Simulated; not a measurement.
# CH5GaO2 (SMILES [CH3][Ga]([OH])[OH]) at HSE06/cc-pVDZ

What is the vertical singlet–triplet gap of CH5GaO2 at HSE06/cc-pVDZ? 

Program for the calculation: unnamed code.

80 further runs of the same task are left out: 3 that didn't finish, 77 set aside as unsound or not needed. Runs told in other sessions of the task aren't counted.

**1. Starting point**

CH5GaO2: 9 atoms, total charge 0, spin state singlet. SMILES: `[CH3][Ga]([OH])[OH]`. The shape is that of a PBE0-D4/def2-TZVP optimisation. This is one conformer, not always the lowest.

Bond lengths: C1–Ga2 1.941 Å, Ga2–O3 1.791 Å, Ga2–O4 1.791 Å, C1–H5 1.090 Å, C1–H6 1.091 Å, C1–H7 1.091 Å, O3–H8 0.959 Å, O4–H9 0.959 Å. Some angles: C1–Ga2–O3 121.3°, C1–Ga2–O4 121.2°, O3–Ga2–O4 117.5°, Ga2–C1–H5 110.5°, Ga2–C1–H6 109.9°, Ga2–C1–H7 110.2°, Ga2–O3–H8 115.4°, Ga2–O4–H9 115.3°, H5–C1–H6 108.9°, H5–C1–H7 109.4°.

**2. The energy at HSE06/cc-pVDZ**

run.yaml reads:

```yaml
basis:
  gaussian:
    orbitals: cc-pVDZ
crystal:
  periodic: [false, false, false]
  atoms:
    - symbol: C
      position_ang: [0.139500, 0.740600, -1.385600]
    - symbol: Ga
      position_ang: [-0.022300, -0.180400, 0.314900]
    - symbol: O
      position_ang: [0.237900, -1.947500, 0.443200]
    - symbol: O
      position_ang: [-0.435700, 0.706800, 1.814800]
    - symbol: H
      position_ang: [0.259800, 0.024500, -2.197900]
    - symbol: H
      position_ang: [1.005300, 1.404900, -1.368100]
    - symbol: H
      position_ang: [-0.746600, 1.349900, -1.568800]
    - symbol: H
      position_ang: [0.141200, -2.314500, 1.323600]
    - symbol: H
      position_ang: [-0.490700, 0.169600, 2.607000]
hamiltonian:
  xc: hse06
output: {orbitals: {seedname: orbitals}}
accuracy: high
```

On the command line:

```bash
$ dft run run.yaml --threads 1 --pin off --max-ram 3480MiB --events-out events.jsonl --progress --plain --runs-dir runs
```

The log of the run:

```text
Warning: RAYON_NUM_THREADS=1 ignored (pool sized by the plan → 1); use --threads N
Functional definition: HSE06
  name "HSE06"
  parameter a = 0.25
  parameter omega = 0.11/bohr
  exchange = pbe_x - a*pbe_x_sr(omega) + a*exact_x_sr(omega)
  correlation = pbe_c
2140 factors; integrals over basis functions are off by at most 4.7e-9 eV
100 factors; integrals over basis functions are off by at most 1.8e-9 eV
mean field evaluation 1: about -57565.9880 eV, gradient 8.1e1 eV
mean field evaluation 2: about -57545.0847 eV, gradient 1.3e2 eV
mean field evaluation 4: about -57578.5034 eV, gradient 5.6e0 eV
mean field evaluation 8: about -57578.7382 eV, gradient 2.5e-1 eV
mean field evaluation 16: about -57578.7383 eV, gradient 1.6e-5 eV
mean field -57578.73831053 eV, -2115.9796046413 hartree, gradient 2.0e-8 eV, S^2 0.000000; 0 other end points of the search recorded, 0 dependent functions left out
reference -57578.73831457 eV, -2115.9796047900 hartree; 29, 29 occupied and 65, 65 virtual orbitals, 2140 factors
Total energy: -57578.73831457 eV, -2115.9796047900 hartree
```

It took 11 s on 1 thread of Arm Neoverse V2, shared host; peak memory 0.36 GiB.

**3. The triplet at the same level**

run.yaml reads:

```yaml
crystal:
  periodic: [false, false, false]
  atoms:
    - {symbol: C, position_ang: [0.139500, 0.740600, -1.385600]}
    - {symbol: Ga, position_ang: [-0.022300, -0.180400, 0.314900]}
    - {symbol: O, position_ang: [0.237900, -1.947500, 0.443200]}
    - {symbol: O, position_ang: [-0.435700, 0.706800, 1.814800]}
    - {symbol: H, position_ang: [0.259800, 0.024500, -2.197900]}
    - {symbol: H, position_ang: [1.005300, 1.404900, -1.368100]}
    - {symbol: H, position_ang: [-0.746600, 1.349900, -1.568800]}
    - {symbol: H, position_ang: [0.141200, -2.314500, 1.323600]}
    - {symbol: H, position_ang: [-0.490700, 0.169600, 2.607000]}
basis:
  gaussian: {orbitals: cc-pVDZ}
magnetization: {spin_polarized: true, initial_magnetization: 2}
hamiltonian: {xc: {name: HSE06}}
accuracy: high
output: {orbitals: {seedname: orbitals}}
```

On the command line:

```bash
$ dft run run.yaml --threads 1 --pin off --max-ram 3480MiB --events-out events.jsonl --progress --plain --runs-dir runs
```

The log of the run, shortened:

```text
Warning: RAYON_NUM_THREADS=1 ignored (pool sized by the plan → 1); use --threads N
[... 2 set-up lines as earlier in the session ...]
[...]
2140 factors; integrals over basis functions are off by at most 4.7e-9 eV
100 factors; integrals over basis functions are off by at most 1.8e-9 eV
[...]
mean field -57572.43456833 eV, -2115.7479463884 hartree, gradient 3.0e-8 eV, S^2 2.018250; 9 other end points of the search recorded, 0 dependent functions left out
reference -57572.43457251 eV, -2115.7479465419 hartree; 30, 28 occupied and 64, 66 virtual orbitals, 2140 factors
Total energy: -57572.43457251 eV, -2115.7479465419 hartree
```

Wall time 88 s (1 thread of Arm Neoverse V2, shared host); peak memory 0.63 GiB.

**4. Results**

At HSE06/cc-pVDZ:

| quantity | value |
| --- | --- |
| singlet: total energy | -2115.97960 Eh |
| singlet: HOMO energy | -7.76 eV |
| singlet: LUMO energy | -0.22 eV |
| singlet: HOMO–LUMO gap | 7.55 eV |
| triplet: total energy | -2115.74795 Eh |
| triplet: HOMO energy (highest over α and β) | -1.97 eV |
| triplet: ⟨S²⟩ | 2.018 |
| vertical energy of the triplet above the singlet | 6.304 eV |

At this shape the triplet lies 6.30 eV (608 kJ/mol) above the singlet.
